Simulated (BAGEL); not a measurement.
# SiH4S2O (SMILES O[SiH2]SS): HF/3-21G (density fitting with qzvpp-jkfit)

What is the electronic atomisation energy of SiH4S2O at HF/3-21G (density fitting with qzvpp-jkfit)? 

The results are computed with BAGEL 1.2.2.

16 further runs of the same task are left out: 16 set aside as unsound or not needed.

**1. Starting point**

The species is SiH4S2O (8 atoms), meant as a singlet with charge 0. SMILES: `O[SiH2]SS`. The shape is that of a PBE0-D4/def2-TZVP optimisation. This is one conformer, not always the lowest.

Bond lengths: O1–Si2 1.637 Å, Si2–S3 2.146 Å, S3–S4 2.068 Å, O1–H5 0.960 Å, Si2–H6 1.484 Å, Si2–H7 1.480 Å, S4–H8 1.347 Å. Angles: O1–Si2–S3 112.9°, Si2–S3–S4 95.0°, O1–Si2–H6 111.0°, O1–Si2–H7 107.0°, S3–Si2–H6 106.9°, S3–Si2–H7 106.6°, Si2–O1–H5 116.1°, S3–S4–H8 98.4°, H6–Si2–H7 112.3°.

**2. The energy at HF/3-21G (density fitting with qzvpp-jkfit)**

input.json reads:

```json
{ "bagel": [

{
  "title": "molecule",
  "basis": "3-21g",
  "df_basis": "qzvpp-jkfit",
  "angstrom": true,
  "geometry": [
    { "atom": "O", "xyz": [       0.267700,       1.142800,      -1.342000 ] },
    { "atom": "Si", "xyz": [       0.928500,       0.284000,      -0.115400 ] },
    { "atom": "S", "xyz": [       0.155000,      -1.713700,       0.018200 ] },
    { "atom": "S", "xyz": [      -1.811500,      -1.128300,       0.276200 ] },
    { "atom": "H", "xyz": [      -0.681500,       1.279900,      -1.299000 ] },
    { "atom": "H", "xyz": [       0.669200,       0.936800,       1.192300 ] },
    { "atom": "H", "xyz": [       2.374700,       0.159000,      -0.404700 ] },
    { "atom": "H", "xyz": [      -1.810000,      -1.017500,       1.618400 ] }
  ]
},

{
  "title": "hf"
},

{
  "title": "print",
  "file": "orbitals.molden",
  "orbitals": true
}

]}
```

The run is started by

```
$ BAGEL_NUM_THREADS=1 BAGEL input.json > input.out
```

Output:

```text
* using 1 threads per process

  ===============================================================
  ===============================================================

  *** Geometry ***

  { "atom" : "O", "xyz" : [      0.505880,      2.159579,     -2.536012 ] },
  { "atom" : "Si", "xyz" : [      1.754611,      0.536682,     -0.218074 ] },
  { "atom" : "S", "xyz" : [      0.292908,     -3.238424,      0.034393 ] },
  { "atom" : "S", "xyz" : [     -3.423239,     -2.132178,      0.521942 ] },
  { "atom" : "H", "xyz" : [     -1.287848,      2.418660,     -2.454754 ] },
  { "atom" : "H", "xyz" : [      1.264605,      1.770295,      2.253120 ] },
  { "atom" : "H", "xyz" : [      4.487533,      0.300466,     -0.764772 ] },
  { "atom" : "H", "xyz" : [     -3.420404,     -1.922796,      3.058333 ] },

  Number of auxiliary basis functions:      533

  Since a DF basis is specified, we compute 2- and 3-index integrals:
    o Being stored without compression. Storage requirement is 0.013 GB

  Number of basis functions:       56
  Number of electrons      :       58

    * METHOD: MOLECULE                             0.17

  *** RHF ***

  === Nuclear Repulsion ===
   286.0654600861

      * DIIS with orbital gradients will be used.

  === RHF iteration (3-21g) ===
      0      -1155.19436286          0.02033788           0.06
      1      -1155.27754328          0.01227548           0.05
      2      -1155.30975984          0.00109289           0.04
      3      -1155.31037910          0.00017953           0.04
      4      -1155.31041061          0.00007085           0.04
      5      -1155.31041624          0.00002191           0.05
      6      -1155.31041709          0.00000703           0.05
      7      -1155.31041720          0.00000280           0.05
      8      -1155.31041722          0.00000102           0.05
      9      -1155.31041722          0.00000048           0.05
     10      -1155.31041722          0.00000013           0.04
     11      -1155.31041722          0.00000003           0.04
     12      -1155.31041722          0.00000001           0.04
     13      -1155.31041722          0.00000000           0.05
    * SCF iteration converged.

    * Permanent dipole moment:
           (    0.199382,    -0.740126,    -0.867995) a.u.

    * METHOD: HF                                   0.76

    * METHOD: PRINT                                0.00

  ===============================================================
```

Run time: 1.2 s. Hardware: 1 thread of Intel Xeon 6975P-C (Granite Rapids), shared host; peak memory 0.099 GiB.

**3. The H atom**

hf.json reads:

```json
{ "bagel" : [

{
  "title" : "molecule",
  "basis" : "3-21g",
  "df_basis" : "qzvpp-jkfit",
  "angstrom" : "true",
  "geometry" : [
    { "atom" : "H", "xyz" : [       0.000000,       0.000000,       0.000000 ] }
  ]
},

{
  "title" : "uhf",
  "nopen" : 1
},

{
  "title" : "print",
  "file" : "orbitals.molden",
  "orbitals" : "true"
}

]}
```

Run the same way, it converges to -0.49620 Eh (log not shown).

**4. The O atom at the same level**

input.json reads:

```json
{ "bagel" : [

{
  "title" : "molecule",
  "basis" : "3-21g",
  "df_basis" : "qzvpp-jkfit",
  "angstrom" : "true",
  "geometry" : [
    { "atom" : "O", "xyz" : [       0.000000,       0.000000,       0.000000 ] }
  ]
},

{
  "title" : "uhf",
  "nopen" : 2
},

{
  "title" : "print",
  "file" : "orbitals.molden",
  "orbitals" : "true"
}

]}
```

Run the same way, it converges to -74.39351 Eh (log not shown).

**5. The S atom, same level**

hf.json reads:

```json
{ "bagel": [

{
  "title": "molecule",
  "basis": "3-21g",
  "df_basis": "qzvpp-jkfit",
  "angstrom": "true",
  "geometry": [
    { "atom": "S", "xyz": [       0.000000,       0.000000,       0.000000 ] }
  ]
},

{ "title": "uhf", "nopen": 2 },

{ "title": "print", "file": "orbitals.molden", "orbitals": "true" }

]}
```

Run the same way, it converges to -395.55134 Eh (log not shown).

**6. The Si atom**

hf.json reads:

```json
{ "bagel": [

{
  "title": "molecule",
  "basis": "3-21g",
  "df_basis": "qzvpp-jkfit",
  "angstrom": "true",
  "geometry": [
    { "atom": "Si", "xyz": [       0.000000,       0.000000,       0.000000 ] }
  ]
},

{
  "title": "uhf",
  "nopen": 2
},

{
  "title": "print",
  "file": "orbitals.molden",
  "orbitals": "true"
}

]}
```

Run the same way, it converges to -287.34439 Eh (log not shown).

**7. Summary of results**

Level: HF/3-21G (density fitting with qzvpp-jkfit).

| quantity | value |
| --- | --- |
| molecule: total energy | -1155.31042 Eh |
| molecule: dipole moment | 2.94 D |
| molecule: HOMO energy | -10.57 eV |
| molecule: LUMO energy | 2.11 eV |
| molecule: HOMO–LUMO gap | 12.68 eV |
| H atom: total energy | -0.49620 Eh |
| H atom: dipole moment | 0.00 D |
| H atom: ⟨S²⟩ | 0.750 |
| O atom: total energy | -74.39351 Eh |
| O atom: dipole moment | 0.00 D |
| O atom: ⟨S²⟩ | 2.001 |
| S atom: total energy | -395.55134 Eh |
| S atom: dipole moment | 0.00 D |
| S atom: ⟨S²⟩ | 2.001 |
| Si atom: total energy | -287.34439 Eh |
| Si atom: dipole moment | 0.00 D |
| Si atom: ⟨S²⟩ | 2.000 |
| electronic atomisation energy | 13.199 eV |

Taking the molecule apart into free atoms costs 13.20 eV (304 kcal/mol), before zero-point energy and without spin-orbit coupling. Hartree–Fock lacks the correlation of the bonding pairs, which as a rule makes this value much too low; in minimal bases other errors can mask that. The basis has no polarisation functions, which makes bonds too weak.
